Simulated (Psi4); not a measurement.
# Si2H4ClF (SMILES F[SiH]([SiH3])Cl) at SVWN5/def2-SVP

What is the energy change on altering one bond length of Si2H4ClF at SVWN5/def2-SVP? 

Program for the calculation: Psi4 1.11.

**1. The structure to begin with**

Si2H4ClF has 8 atoms, charge 0, and is taken as a singlet. As SMILES, `F[SiH]([SiH3])Cl`. The coordinates come from a PBE0-D4/def2-TZVP relaxation.

Bond lengths: F1–Si2 1.597 Å, Si2–Si3 2.339 Å, Si2–Cl4 2.049 Å, Si2–H5 1.481 Å, Si3–H6 1.487 Å, Si3–H7 1.486 Å, Si3–H8 1.485 Å. Some angles: F1–Si2–Si3 109.8°, F1–Si2–Cl4 107.9°, Si3–Si2–Cl4 109.0°, F1–Si2–H5 107.2°, Si3–Si2–H5 115.4°, Cl4–Si2–H5 107.3°, Si2–Si3–H6 110.0°, Si2–Si3–H7 108.3°, Si2–Si3–H8 109.2°, H6–Si3–H7 109.5°.

**2. The energy at SVWN5/def2-SVP**

job.in reads:

```
memory 2200 MB

molecule {
  0 1
  F     -1.329000     1.796800     0.161200
  Si    -0.382900     0.812800    -0.667700
  Si     0.539000    -0.793000     0.761300
  Cl    -1.534100    -0.130100    -2.075900
  H      0.596600     1.655400    -1.392300
  H      1.355700    -0.131100     1.812300
  H      1.403500    -1.693800    -0.044400
  H     -0.556600    -1.574100     1.389600
  symmetry c1
  no_reorient
  no_com
}

set basis def2-SVP
set puream true
set e_convergence 1e-09
set d_convergence 1e-08
set scf_type pk
set dft_radial_points 99
set dft_spherical_points 590

energy_value, wavefunction = energy("scf", dft_functional={"name": "SVWN5", "x_functionals": {"LDA_X": {}}, "c_functionals": {"LDA_C_VWN": {}}}, return_wfn=True)
print_variables()
```

Command:

```console
$ psi4 job.in job.out -n 1
```

job.out:

```text
Psi4 1.11 release

   => Loading Basis Set <=

    Name: DEF2-SVP
    Role: ORBITAL
    Keyword: BASIS

         ---------------------------------------------------------
                                   SCF
                              RKS Reference
                        1 Threads,   2098 MiB Core
         ---------------------------------------------------------

  ==> Geometry <==

    Molecular point group: c1
    Full point group: C1

    Geometry (in Angstrom), charge = 0, multiplicity = 1:

       Center              X                  Y                   Z               Mass
    ------------   -----------------  -----------------  -----------------  -----------------
         F           -1.329000000000     1.796800000000     0.161200000000    18.998403162730
         SI          -0.382900000000     0.812800000000    -0.667700000000    27.976926534650
         SI           0.539000000000    -0.793000000000     0.761300000000    27.976926534650
         CL          -1.534100000000    -0.130100000000    -2.075900000000    34.968852682000
         H            0.596600000000     1.655400000000    -1.392300000000     1.007825032230
         H            1.355700000000    -0.131100000000     1.812300000000     1.007825032230
         H            1.403500000000    -1.693800000000    -0.044400000000     1.007825032230
         H           -0.556600000000    -1.574100000000     1.389600000000     1.007825032230

  Running in c1 symmetry.

  Rotational constants: A =      0.13918  B =      0.05247  C =      0.04119 [cm^-1]
  Rotational constants: A =   4172.47415  B =   1572.89408  C =   1234.82160 [MHz]
  Nuclear repulsion =  276.204993495700592

  Charge       = 0
  Multiplicity = 1
  Electrons    = 58
  Nalpha       = 29
  Nbeta        = 29

  ==> Algorithm <==

  SCF Algorithm Type is PK.
  DIIS enabled.
  MOM disabled.
  Fractional occupation disabled.
  Guess Type is SAD.
  Energy threshold   = 1.00e-09
  Density threshold  = 1.00e-08
  Integral threshold = 1.00e-12

  ==> Primary Basis <==

  Basis Set: DEF2-SVP
    Blend: DEF2-SVP
    Number of shells: 42
    Number of basis functions: 88
    Number of Cartesian functions: 92
    Spherical Harmonics?: true
    Max angular momentum: 2

  ==> DFT Potential <==

   => LibXC <=

    Version 7.1.2

   => Composite Functional: SVWN5 <=

    Slater exchange
    Vosko, Wilk & Nusair (VWN5)

    Deriv               =              1
    GGA                 =          FALSE
    Meta                =          FALSE

    Exchange Hybrid     =          FALSE
    MP2 Hybrid          =          FALSE

   => Exchange Functionals <=

    1.0000         XC_LDA_X

   => Correlation Functionals <=

    1.0000     XC_LDA_C_VWN

   => LibXC Density Thresholds  <==

    XC_LDA_C_VWN:  1.00E-15
    XC_LDA_X:  1.00E-15

   => Molecular Quadrature <=

    Radial Scheme          =       TREUTLER
    Pruning Scheme         =           NONE
    Nuclear Scheme         =       TREUTLER

    Blocking Scheme        =         OCTREE
    BS radius alpha        =              1
    Pruning alpha          =              1
    Radial Points          =             99
    Spherical Points       =            590
    Total Points           =         441222
    Total Blocks           =           3152
    Max Points             =            256
    Max Functions          =             85
    Weights Tolerance      =       1.00E-15

  ==> Integral Setup <==

  Using in-core PK algorithm.
   Calculation information:
      Number of atoms:                   8
      Number of AO shells:              42
      Number of primitives:             86
      Number of atomic orbitals:        92
      Number of basis functions:        88

      Integral cutoff                 1.00e-12
      Number of threads:                 1

  Performing in-core PK
  Using 15338972 doubles for integral storage.
  We computed 335798 shell quartets total.
  Whereas there are 408156 unique shell quartets.

  ==> DiskJK: Disk-Based J/K Matrices <==

    J tasked:                  Yes
    K tasked:                   No
    wK tasked:                  No
    Memory [MiB]:             1375
    Schwarz Cutoff:          1E-12

  Cached 100.0% of DFT collocation blocks in 0.193 [GiB].

  Minimum eigenvalue in the overlap matrix is 6.0347780253E-03.
  Reciprocal condition number of the overlap matrix is 1.3935425198E-03.
    Using symmetric orthogonalization.

  ==> Pre-Iterations <==

  SCF Guess: Superposition of Atomic Densities via on-the-fly atomic UHF (no occupation information).

   -------------------------
    Irrep   Nso     Nmo
   -------------------------
     A         88      88
   -------------------------
    Total      88      88
   -------------------------

  ==> Iterations <==

                        Total Energy        Delta E     RMS |[F,P]|

   @RKS iter SAD: -1136.38957201943231   -1.13639e+03   0.00000e+00
   @RKS iter   1: -1136.54867069515740   -1.59099e-01   5.02313e-03 ADIIS/DIIS
   @RKS iter   2: -1136.49749064751472    5.11800e-02   7.37061e-03 ADIIS/DIIS
   @RKS iter   3: -1136.64372718965092   -1.46237e-01   1.87979e-03 ADIIS/DIIS
   @RKS iter   4: -1136.65502785251692   -1.13007e-02   2.92848e-04 ADIIS/DIIS
   @RKS iter   5: -1136.65540855012750   -3.80698e-04   6.21436e-05 DIIS
   @RKS iter   6: -1136.65542489001155   -1.63399e-05   2.83466e-05 DIIS
   @RKS iter   7: -1136.65542835438282   -3.46437e-06   5.86819e-06 DIIS
   @RKS iter   8: -1136.65542853021702   -1.75834e-07   1.03596e-06 DIIS
   @RKS iter   9: -1136.65542853496413   -4.74711e-09   1.91565e-07 DIIS
   @RKS iter  10: -1136.65542853513284   -1.68711e-10   4.45745e-08 DIIS
   @RKS iter  11: -1136.65542853514512   -1.22782e-11   6.98051e-09 DIIS
  Energy and wave function converged.

  ==> Post-Iterations <==

   Electrons on quadrature grid:
      Ntotal   =   57.9999982644 ; deviation = -1.736e-06

    Orbital Energies [Eh]
    ---------------------

    Doubly Occupied:

       1A   -100.276540     2A    -65.171044     3A    -65.104523
       4A    -24.094304     5A     -9.141251     6A     -7.004997
       7A     -6.998214     8A     -6.997541     9A     -5.087209
      10A     -5.031508    11A     -3.534085    12A     -3.531800
      13A     -3.528612    14A     -3.475253    15A     -3.475016
      16A     -3.474955    17A     -1.064935    18A     -0.760728
      19A     -0.527847    20A     -0.482160    21A     -0.414127
      22A     -0.406129    23A     -0.393512    24A     -0.340096
      25A     -0.328867    26A     -0.323110    27A     -0.312015
      28A     -0.298436    29A     -0.261143

    Virtual:

      30A     -0.047519    31A     -0.038008    32A     -0.006936
      33A      0.029581    34A      0.034364    35A      0.040970
      36A      0.063075    37A      0.149467    38A      0.218277
      39A      0.244167    40A      0.257957    41A      0.267571
      42A      0.285582    43A      0.306763    44A      0.331043
      45A      0.380080    46A      0.419095    47A      0.437107
      48A      0.457455    49A      0.472782    50A      0.499578
      51A      0.511695    52A      0.514928    53A      0.537361
      54A      0.574219    55A      0.644153    56A      0.688958
      57A      0.724624    58A      0.741925    59A      0.766212
      60A      0.801997    61A      0.826065    62A      0.843828
      63A      0.883390    64A      0.911756    65A      0.918955
      66A      0.924859    67A      1.166764    68A      1.191278
      69A      1.215859    70A      1.261787    71A      1.296538
      72A      1.421294    73A      1.428438    74A      1.503178
      75A      1.551049    76A      1.572938    77A      1.644276
      78A      1.649756    79A      1.684658    80A      1.895400
      81A      2.021918    82A      2.101620    83A      2.110427
      84A      2.967343    85A      2.969976    86A      3.044591
      87A      3.054005    88A      3.425459

    Final Occupation by Irrep:
              A
    DOCC [    29 ]
    NA   [    29 ]
    NB   [    29 ]

  @RKS Final Energy: -1136.65542853514512

   => Energetics <=

    Nuclear Repulsion Energy =            276.2049934957005917
    One-Electron Energy =               -2129.3845401180296903
    Two-Electron Energy =                 794.0551650838197020
    DFT Exchange-Correlation Energy =     -77.5310469966357516
    Empirical Dispersion Energy =           0.0000000000000000
    VV10 Nonlocal Energy =                  0.0000000000000000
    Total Energy =                      -1136.6554285351451199

Computation Completed

Properties will be evaluated at   0.000000,   0.000000,   0.000000 [a0]

Properties computed using the SCF density matrix

 Multipole Moments:

 ------------------------------------------------------------------------------------
     Multipole            Electronic (a.u.)      Nuclear  (a.u.)        Total (a.u.)
 ------------------------------------------------------------------------------------

 L = 1.  Multiply by 2.5417464519 to convert [e a0] to [Debye]
 Dipole X            :         62.9784087          -62.4669758            0.5114329
 Dipole Y            :        -23.7939283           23.6085375           -0.1853909
 Dipole Z            :         58.2696813          -58.1353456            0.1343358
 Magnitude           :                                                    0.5603387

 ------------------------------------------------------------------------------------

	total time  =         10 seconds =       0.17 minutes

  Variable Map:
  ----------------------------------------------------------------------------
  "CURRENT ENERGY"              =>   -1136.655428535145
  "CURRENT REFERENCE ENERGY"    =>   -1136.655428535145
  "DD SOLVATION ENERGY"         =>       0.000000000000
  "DFT FUNCTIONAL TOTAL ENERGY" =>   -1136.655428535145
  "DFT TOTAL ENERGY"            =>   -1136.655428535145
  "DFT VV10 ENERGY"             =>       0.000000000000
  "DFT XC ENERGY"               =>     -77.531046996636
  "GRID ELECTRONS ALPHA"        =>      28.999999132217
  "GRID ELECTRONS BETA"         =>      28.999999132217
  "GRID ELECTRONS TOTAL"        =>      57.999998264433
  "NUCLEAR REPULSION ENERGY"    =>     276.204993495701
  "ONE-ELECTRON ENERGY"         =>   -2129.384540118030
  "PCM POLARIZATION ENERGY"     =>       0.000000000000
  "PE ENERGY"                   =>       0.000000000000
  "SCF ITERATION ENERGY"        =>   -1136.655428535145
  "SCF ITERATIONS"              =>      11.000000000000
  "SCF TOTAL ENERGY"            =>   -1136.655428535145
  "TWO-ELECTRON ENERGY"         =>     794.055165083820
  "XC GRID RADIAL POINTS"       =>      99.000000000000
  "XC GRID SPHERICAL POINTS"    =>     590.000000000000
  "XC GRID TOTAL POINTS"        =>  441222.000000000000

  Array Variable Map:
  ----------------------------------------------------------------------------
  "CURRENT DIPOLE"              =>       0.511432899633 ... 0.134335767354 1 by 3
  "SCF DIPOLE"                  =>       0.511432899633 ... 0.134335767354 1 by 3
  "SCF TOTAL ENERGIES"          =>   -1136.389572019432 ... -1136.655428535145 1 by 12

    Psi4 run time: 0:00:10.40
```

Run time: 12 s. Hardware: 1 thread of Intel Xeon Platinum 8488C (Sapphire Rapids), shared host; peak memory 0.55 GiB.

[end of part 1 of 2]
